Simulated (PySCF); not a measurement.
# AgH (SMILES [AgH]): levels of theory compared

Wanted: a comparison of 4 runs (BCCD(T)/STO-3G, CCSDT(Q)/STO-3G, QCISD(T)/STO-3G, CISD/STO-3G) of AgH. Input form: a Python script.

The calculation is run with PySCF 2.14.0.

9 further runs of the same task are left out: 1 that didn't finish, 8 set aside as unsound or not needed.

## Step 1: The system as given

AgH: 2 atoms, total charge 0, spin state singlet. As SMILES, `[AgH]`. The bond length is the measured one.

Bond lengths: Ag1–H2 1.618 Å.

## Step 2: The energy at BCCD(T)/STO-3G (run 1)

File input.py:

```python
# AgH
from pyscf import gto, cc
from pyscf.cc.bccd import bccd_kernel_

mol = gto.M(
    atom='''
Ag       0.000000       0.000000       0.000000
H        0.000000       0.000000       1.618100
''',
    verbose=3,
    spin=0,
    basis='sto-3g',
    max_memory=1860,
)

calc0 = mol.RHF()
calc0.conv_tol = 1e-10
calc0.kernel()
if not calc0.converged:
    calc0 = calc0.newton().run(calc0.mo_coeff, calc0.mo_occ)

mycc = cc.CCSD(calc0, frozen=14).run()
mycc = bccd_kernel_(mycc, diis=True)
e_t = mycc.ccsd_t()
e_final = mycc.e_tot + e_t
print('E = %.10f Eh' % e_final)
```

Command:

```sh
$ OMP_NUM_THREADS=1 python input.py
```

The log of the run:

```text
converged SCF energy = -5147.05312962871
E(CCSD) = -5147.136690195392  E_corr = -0.08356056668735261
BCCD loop starts.

[... 22 lines left out ...]
CCSD converged
[... 27 lines left out ...]
CCSD converged
[... 24 lines left out ...]
CCSD converged
[... 3 lines left out ...]
******** <class 'pyscf.cc.ccsd.CCSD'> ********
CC2 = 0
CCSD nocc = 10, nmo = 14
frozen orbitals 14
max_cycle = 50
direct = 0
conv_tol = 1e-07
conv_tol_normt = 1e-05
diis_space = 6
diis_start_cycle = 0
diis_start_energy_diff = 1e+09
Init E_corr(CCSD) = -0.0857143100989137
cycle = 1  E_corr(CCSD) = -0.0857186806236661  dE = -4.37052475e-06  norm(t1,t2) = 0.000158321
cycle = 2  E_corr(CCSD) = -0.0857181378597366  dE = 5.4276393e-07  norm(t1,t2) = 2.63235e-05
cycle = 3  E_corr(CCSD) = -0.0857173853917055  dE = 7.52468031e-07  norm(t1,t2) = 1.24493e-05
cycle = 4  E_corr(CCSD) = -0.0857170146541684  dE = 3.70737537e-07  norm(t1,t2) = 5.02396e-06
cycle = 5  E_corr(CCSD) = -0.0857169404753671  dE = 7.41788013e-08  norm(t1,t2) = 2.21725e-06
CCSD converged
E(CCSD) = -5147.136852010472  E_corr = -0.08571694047536708
BCC iter:    3  E:   -5147.136852010472  dE:   -6.717e-07  |t1|:    1.076e-05

******** <class 'pyscf.cc.ccsd.CCSD'> ********
CC2 = 0
CCSD nocc = 10, nmo = 14
frozen orbitals 14
max_cycle = 50
direct = 0
conv_tol = 1e-07
conv_tol_normt = 1e-05
diis_space = 6
diis_start_cycle = 0
diis_start_energy_diff = 1e+09
Init E_corr(CCSD) = -0.0857169209189951
cycle = 1  E_corr(CCSD) = -0.0857169559770022  dE = -3.50580072e-08  norm(t1,t2) = 5.90648e-06
CCSD converged
E(CCSD) = -5147.136852074234  E_corr = -0.08571695597700221
BCC iter:    4  E:   -5147.136852074234  dE:   -6.376e-08  |t1|:    5.873e-06
CCSD(T) correction = -0.00141494985102666
E = -5147.1382670241 Eh
```

Wall time 1.4 s (1 thread of Arm Neoverse V1, shared host); peak memory 0.12 GiB.

## Step 3: The energy at CCSDT(Q)/STO-3G (run 2)

File input.xyz:

```xyz
2

Ag     0.000000     0.000000     0.000000
H      0.000000     0.000000     1.618100
```

File input.py:

```python
from pyscf import gto, scf, cc

system = gto.M(
    atom='input.xyz',
    max_memory=1860,
    basis='sto-3g',
    verbose=3,
)

mf = scf.RHF(system)
mf.conv_tol = 1e-10
mf.kernel()
if not mf.converged:
    mf = mf.newton().run(mf.mo_coeff, mf.mo_occ)

mycc = cc.CCSDT(mf, frozen=14)
mycc.kernel()
e_bracket, e_q = mycc.ccsdt_q()
e_tot = mycc.e_tot + e_q
print('E(%s) = %.9f' % ('CCSDT(Q)', e_tot))
```

Command:

```sh
$ OMP_NUM_THREADS=1 python input.py
```

The log of the run:

```text
converged SCF energy = -5147.05312962871
_make_eris_incore_RCCSDT

WARN: A large `blksize` is being used, which may cause large memory consumption
      for storing contraction intermediates. If memory is sufficient, consider using
      `pyscf.cc.rccsdt_highm.RCCSDT` instead.

RCCSDT converged
E(RCCSDT) = -5147.138978942423   E_corr = -0.08584931371709582
E_corr(same-spin) = -0.00236615252254992
E_corr(oppo-spin) = -0.0834831611945459
_make_eris_incore_RCCSDT
E(CCSDT(Q)) = -5147.139002770
```

Run time: 4.2 s. Hardware: 1 thread of Arm Neoverse V1, shared host; peak memory 0.11 GiB.

Run 3 isn't shown in full; the table further down has it.

## Step 4: The energy at CISD/STO-3G (run 4)

File run.py:

```python
from pyscf import gto, scf, ci

system = gto.Mole()
system.atom = '''
Ag   0.000000   0.000000   0.000000
H    0.000000   0.000000   1.618100
'''
system.spin = 0
system.verbose = 4
system.basis = 'sto-3g'
system.charge = 0
system.max_memory = 1860
system.build()

mf = scf.RHF(system)
mf.conv_tol = 1e-10
mf.kernel()
if not mf.converged:
    mf = mf.newton().run(mf.mo_coeff, mf.mo_occ)

cisd = ci.CISD(mf, frozen=14)
cisd.kernel()
e_final = cisd.e_tot
print('E(%s) = %.9f' % ('CISD', e_final))
```

Command:

```sh
$ OMP_NUM_THREADS=1 python run.py
```

The log of the run:

```text
PySCF version 2.14.0

[INPUT] num. atoms = 2
[INPUT] num. electrons = 48
[INPUT] charge = 0
[INPUT] spin (= nelec alpha-beta = 2S) = 0
[INPUT] symmetry False subgroup None
[INPUT] Mole.unit = angstrom
[INPUT] Symbol           X                Y                Z      unit          X                Y                Z       unit  Magmom
[INPUT]  1 Ag     0.000000000000   0.000000000000   0.000000000000 AA    0.000000000000   0.000000000000   0.000000000000 Bohr   0.0
[INPUT]  2 H      0.000000000000   0.000000000000   1.618100000000 AA    0.000000000000   0.000000000000   3.057765842159 Bohr   0.0

nuclear repulsion = 15.3706995323157
number of shells = 12
number of NR pGTOs = 84
number of NR cGTOs = 28
basis = sto-3g
ecp = {}

******** <class 'pyscf.scf.hf.RHF'> ********
method = RHF
initial guess = minao
damping factor = 0
level_shift factor = 0
DIIS = <class 'pyscf.scf.diis.CDIIS'>
diis_start_cycle = 1
diis_space = 8
diis_damp = 0
SCF conv_tol = 1e-10
SCF conv_tol_grad = None
SCF max_cycles = 50
direct_scf = True
direct_scf_tol = 1e-13
Set gradient conv threshold to 1e-05
Initial guess from minao.
init E= -5134.98150160722
  HOMO = -0.379655423855057  LUMO = -0.122576816912054  gap/eV = 6.99547
cycle= 1 E= -5146.94569090841  delta_E=  -12  |g|= 0.258  |ddm|= 1.14
  HOMO = -0.0311808538000352  LUMO = 0.186269156118528  gap/eV = 5.91712
cycle= 2 E= -5147.00855499879  delta_E= -0.0629  |g|= 0.107  |ddm|= 0.85
  HOMO = -0.122944204154471  LUMO = 0.179658329489995  gap/eV = 8.23423
cycle= 3 E= -5147.03298962409  delta_E= -0.0244  |g|= 0.0862  |ddm|= 0.456
  HOMO = -0.201423121734762  LUMO = 0.189393412059631  gap/eV = 10.63466
cycle= 4 E= -5147.05248170167  delta_E= -0.0195  |g|= 0.0231  |ddm|= 0.682
  HOMO = -0.195630785773425  LUMO = 0.167875835130519  gap/eV = 9.89152
cycle= 5 E= -5147.05303834169  delta_E= -0.000557  |g|= 0.00627  |ddm|= 0.0918
  HOMO = -0.204199580464302  LUMO = 0.171071613574398  gap/eV = 10.21165
cycle= 6 E= -5147.05311230584  delta_E= -7.4e-05  |g|= 0.0028  |ddm|= 0.0416
  HOMO = -0.201666306946084  LUMO = 0.169148428663993  gap/eV = 10.09038
cycle= 7 E= -5147.05312881129  delta_E= -1.65e-05  |g|= 0.000559  |ddm|= 0.0182
  HOMO = -0.202299868923328  LUMO = 0.169611441335986  gap/eV = 10.12022
cycle= 8 E= -5147.0531296053  delta_E= -7.94e-07  |g|= 0.000108  |ddm|= 0.00439
  HOMO = -0.202470788354624  LUMO = 0.169691539927876  gap/eV = 10.12705
cycle= 9 E= -5147.05312962663  delta_E= -2.13e-08  |g|= 3.61e-05  |ddm|= 0.000964
  HOMO = -0.202427759314946  LUMO = 0.169669387737219  gap/eV = 10.12528
cycle= 10 E= -5147.05312962865  delta_E= -2.02e-09  |g|= 5.95e-06  |ddm|= 0.000195
  HOMO = -0.202417924916547  LUMO = 0.169662986407637  gap/eV = 10.12484
cycle= 11 E= -5147.0531296287  delta_E= -5.18e-11  |g|= 1.94e-07  |ddm|= 3.8e-05
  HOMO = -0.202417662821299  LUMO = 0.169662756599314  gap/eV = 10.12482
Extra cycle  E= -5147.05312962871  delta_E= -1.82e-12  |g|= 1.03e-07  |ddm|= 6.77e-07
converged SCF energy = -5147.05312962871

******** <class 'pyscf.ci.cisd.RCISD'> ********
CISD nocc = 10, nmo = 14
frozen orbitals 14
max_cycle = 50
direct = 0
conv_tol = 1e-09
max_cycle = 50
max_space = 12
lindep = 0
nroots = 1
Init t2, MP2 energy = -0.0418831491717682
RCISD converged
E(RCISD) = -5147.132933945177  E_corr = -0.07980431647103216
E(CISD) = -5147.132933945
```

Wall time 0.76 s (1 thread of Arm Neoverse V1, shared host); peak memory 0.1 GiB.

## Step 5: All runs side by side

```
run            level   energy (Eh)  correlation energy (mEh)  wall time
  1   BCCD(T)/STO-3G  -5147.138267                     -85.1      1.4 s
  2  CCSDT(Q)/STO-3G  -5147.139003                     -85.9      4.2 s
  3  QCISD(T)/STO-3G  -5147.138347                     -85.2        1 s
  4      CISD/STO-3G  -5147.132934                     -79.8     0.76 s
```

## Step 6: Summary of results

| quantity | value |
| --- | --- |
| run 4: total energy | -5147.13293 Eh |
| run 4: dipole moment (Hartree–Fock density) | 1.96 D |
| run 4: HOMO energy (Hartree–Fock orbitals) | -5.51 eV |
| run 4: LUMO energy (Hartree–Fock orbitals) | 4.62 eV |
| run 4: HOMO–LUMO gap (Hartree–Fock orbitals) | 10.12 eV |
| run 4: correlation energy (14 core orbitals frozen) | -79.8 mEh |

What this shows: In runs 1, 2, 3, 4 the basis is minimal, so the values are rough. In runs 1, 2, 3, 4 relativity is left out where basis or elements ask for it. All runs together took 7.4 s, the longest 4.2 s.
